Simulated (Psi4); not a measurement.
**B3LYP/def2-TZVP (density fitting with cc-pvqz-jkfit, sweep point 5) run of C2H5AlN2 (SMILES C#[C][Al]([NH2])[NH2])**

What is the vertical ionisation energy of C2H5AlN2 at B3LYP/def2-TZVP (density fitting with cc-pvqz-jkfit, sweep point 5)? 

The calculation is run with Psi4 1.11.

6 further runs of the same task are left out: 4 that didn't finish, 2 set aside as unsound or not needed. Runs told in other sessions of the task aren't counted.

## 1. The molecule

The species is C2H5AlN2 (10 atoms), meant as a singlet with charge 0. As SMILES, `C#[C][Al]([NH2])[NH2]`. Geometry: relaxed at PBE0-D4/def2-TZVP.

Bond lengths: C1–C2 1.210 Å, C2–Al3 1.908 Å, Al3–N4 1.763 Å, Al3–N5 1.763 Å, C1–H6 1.067 Å, N4–H7 1.006 Å, N4–H8 1.006 Å, N5–H9 1.006 Å, N5–H10 1.006 Å. Some angles: C1–C2–Al3 180.0°, C2–Al3–N4 118.9°, C2–Al3–N5 118.9°, N4–Al3–N5 122.2°, C2–C1–H6 180.0°, Al3–N4–H7 126.4°, Al3–N4–H8 123.3°, Al3–N5–H9 123.3°, Al3–N5–H10 126.4°, H7–N4–H8 110.4°.

## 2. The energy at B3LYP/def2-TZVP (density fitting with cc-pvqz-jkfit, sweep point 5)

File calc.py:

```python
import psi4

psi4.set_memory('1600 MB')
psi4.set_num_threads(1)
psi4.core.set_output_file('output.dat', False)

geom = psi4.geometry("""
0 1
C     -2.368100     1.221100     0.873300
C     -1.345900     0.693600     0.497800
Al     0.265700    -0.138000    -0.094200
N      0.247600    -1.861100    -0.467000
N      1.722400     0.842900    -0.249900
H     -3.269100     1.686000     1.204200
H      1.027400    -2.410800    -0.785900
H     -0.574800    -2.435200    -0.383700
H      1.750000     1.827100    -0.041300
H      2.627700     0.523400    -0.550300
symmetry c1
""")

options = {'reference': 'rks', 'puream': True, 'scf_type': 'df', 'dft_radial_points': 99, 'dft_spherical_points': 590, 'df_basis_scf': 'cc-pvqz-jkfit'}
psi4.set_options(options)

E = psi4.energy("b3lyp/def2-TZVP")
print('E =', round(E, 9))
```

Launch:

```bash
$ python calc.py
```

output.dat:

```text
[...]
  Running in c1 symmetry.
[...]
  Nuclear repulsion =  183.107231259528220
[...]
  Multiplicity = 1
[...]
  Nalpha       = 22
  Nbeta        = 22
[...]
    Number of basis functions: 191
[...]
   @DF-RKS iter   1:  -430.39869071617983   -2.93442e-01   7.61779e-03 DIIS/ADIIS
[...]
   @DF-RKS iter   9:  -431.29962728552306   -7.18352e-08   2.94618e-07 DIIS
[...]
    Orbital Energies [Eh]
    ---------------------
    Doubly Occupied:
       1A    -55.995265     2A    -14.278161     3A    -14.278155
       4A    -10.168103     5A    -10.147570     6A     -4.106466
       7A     -2.663044     8A     -2.657613     9A     -2.656694
      10A     -0.826213    11A     -0.817724    12A     -0.735094
      13A     -0.538415    14A     -0.479657    15A     -0.470480
      16A     -0.456100    17A     -0.382985    18A     -0.375059
      19A     -0.291014    20A     -0.283752    21A     -0.267581
      22A     -0.248401
[...]
  @DF-RKS Final Energy:  -431.29962728552306
   => Energetics <=
    Nuclear Repulsion Energy =            183.1072312595282199
    One-Electron Energy =                -956.3361777244465429
    Two-Electron Energy =                 378.5264101274988207
    DFT Exchange-Correlation Energy =     -36.5970909481035704
    Empirical Dispersion Energy =           0.0000000000000000
    VV10 Nonlocal Energy =                  0.0000000000000000
    Total Energy =                       -431.2996272855230586
[...]
 Multipole Moments:
 ------------------------------------------------------------------------------------
     Multipole            Electronic (a.u.)      Nuclear  (a.u.)        Total (a.u.)
 ------------------------------------------------------------------------------------
 L = 1.  Multiply by 2.5417464519 to convert [e a0] to [Debye]
 Dipole X            :         -1.2710070            1.5795629            0.3085559
 Dipole Y            :          0.6554426           -0.8146563           -0.1592137
 Dipole Z            :          0.4671345           -0.5806698           -0.1135353
 Magnitude           :                                                    0.3653026
[...]
```

The script printed:

```text
E = -431.299627286
```

Run time: 33 s. Hardware: 1 thread of AMD EPYC 7B13 (Zen 3), shared host; peak memory 1.2 GiB.

## 3. The doublet cation at the same level

File run.py:

```python
import psi4

psi4.set_memory('1600 MB')
psi4.set_num_threads(1)
psi4.set_output_file('c2h5aln2.out', False)

geom = psi4.geometry("""
1 2
C     -2.368100     1.221100     0.873300
C     -1.345900     0.693600     0.497800
Al     0.265700    -0.138000    -0.094200
N      0.247600    -1.861100    -0.467000
N      1.722400     0.842900    -0.249900
H     -3.269100     1.686000     1.204200
H      1.027400    -2.410800    -0.785900
H     -0.574800    -2.435200    -0.383700
H      1.750000     1.827100    -0.041300
H      2.627700     0.523400    -0.550300
symmetry c1
""")

psi4.set_options({
    'reference': 'uks',
    'puream': True,
    'scf_type': 'df',
    'dft_radial_points': 99,
    'dft_spherical_points': 590,
    'df_basis_scf': 'cc-pvqz-jkfit',
    'maxiter': 100,
})

result = psi4.energy("b3lyp/def2-TZVP")
print('E =', round(result, 9))
for k, v in sorted(psi4.core.scalar_variables().items()):
    print(f'{k:45s} {v:18.10f}')
```

Launch:

```bash
$ python run.py
```

c2h5aln2.out:

```text
[...]
  Running in c1 symmetry.
[...]
  Nuclear repulsion =  183.107231259528220
[...]
  Multiplicity = 2
[...]
  Nalpha       = 22
  Nbeta        = 21
[...]
    Number of basis functions: 191
[...]
   @DF-UKS iter   1:  -430.39059490414996   -2.85346e-01   6.01144e-03 ADIIS/DIIS
[...]
   @DF-UKS iter  12:  -430.96700779031505   -5.88808e-07   6.80749e-07 DIIS
[...]
   @S^2 Observed:                7.679398661E-01
[...]
    Orbital Energies [Eh]
    ---------------------
    Alpha Occupied:
       1A    -56.223436     2A    -14.565115     3A    -14.565037
       4A    -10.328237     5A    -10.303752     6A     -4.334830
       7A     -2.891116     8A     -2.886242     9A     -2.884739
      10A     -1.100289    11A     -1.092469    12A     -0.888883
      13A     -0.734314    14A     -0.725752    15A     -0.707285
      16A     -0.675942    17A     -0.646523    18A     -0.561498
      19A     -0.558621    20A     -0.542539    21A     -0.438263
      22A     -0.437797
    Alpha Virtual:
      23A     -0.197262    24A     -0.193643    25A     -0.163426
[...]
  @DF-UKS Final Energy:  -430.96700779031505
   => Energetics <=
    Nuclear Repulsion Energy =            183.1072312595282199
    One-Electron Energy =                -946.6477824770704501
    Two-Electron Energy =                 368.9160193470039530
    DFT Exchange-Correlation Energy =     -36.3424759197768097
    Empirical Dispersion Energy =           0.0000000000000000
    VV10 Nonlocal Energy =                  0.0000000000000000
    Total Energy =                       -430.9670077903150514
  UHF NO Occupations:
  HONO-2 :   20  A 1.9996775
  HONO-1 :   21  A 1.9919153
[...]
 Multipole Moments:
 ------------------------------------------------------------------------------------
     Multipole            Electronic (a.u.)      Nuclear  (a.u.)        Total (a.u.)
 ------------------------------------------------------------------------------------
 L = 1.  Multiply by 2.5417464519 to convert [e a0] to [Debye]
 Dipole X            :          0.0357162            1.5795629            1.6152791
 Dipole Y            :         -0.0170061           -0.8146563           -0.8316624
 Dipole Z            :         -0.0124312           -0.5806698           -0.5931010
 Magnitude           :                                                    1.9111666
[...]
```

On the terminal:

```text
E = -430.96700779
CURRENT ENERGY                                   -430.9670077903
CURRENT REFERENCE ENERGY                         -430.9670077903
DD SOLVATION ENERGY                                 0.0000000000
DFT FUNCTIONAL TOTAL ENERGY                      -430.9670077903
DFT TOTAL ENERGY                                 -430.9670077903
DFT VV10 ENERGY                                     0.0000000000
DFT XC ENERGY                                     -36.3424759198
GRID ELECTRONS ALPHA                               21.9999997499
GRID ELECTRONS BETA                                20.9999996621
GRID ELECTRONS TOTAL                               42.9999994120
NUCLEAR REPULSION ENERGY                          183.1072312595
ONE-ELECTRON ENERGY                              -946.6477824771
PCM POLARIZATION ENERGY                             0.0000000000
PE ENERGY                                           0.0000000000
SCF ITERATION ENERGY                             -430.9670077903
SCF ITERATIONS                                     12.0000000000
SCF TOTAL ENERGY                                 -430.9670077903
TWO-ELECTRON ENERGY                               368.9160193470
XC GRID RADIAL POINTS                              99.0000000000
XC GRID SPHERICAL POINTS                          590.0000000000
XC GRID TOTAL POINTS                           555837.0000000000
```

It took 70 s on 1 thread of AMD EPYC 7B13 (Zen 3), shared host; peak memory 1.2 GiB.

## 4. Summary of results

At B3LYP/def2-TZVP (density fitting with cc-pvqz-jkfit, sweep point 5):

```
                                          quantity          value
                    singlet C2H5AlN2: total energy  -431.29963 Eh
                   singlet C2H5AlN2: dipole moment         0.93 D
                     singlet C2H5AlN2: HOMO energy       -6.76 eV
                     singlet C2H5AlN2: LUMO energy       -0.34 eV
                   singlet C2H5AlN2: HOMO–LUMO gap        6.42 eV
                      doublet cation: total energy  -430.96701 Eh
doublet cation: HOMO energy (highest over α and β)      -11.87 eV
 doublet cation: LUMO energy (lowest over α and β)      -11.37 eV
                              doublet cation: ⟨S²⟩          0.768
vertical ionisation energy (to the doublet cation)       9.051 eV
```

In words: Removing an electron at fixed nuclei costs 9.05 eV (209 kcal/mol). −ε(HOMO) before ionisation, 6.76 eV, is 2.29 eV below this ionisation energy.
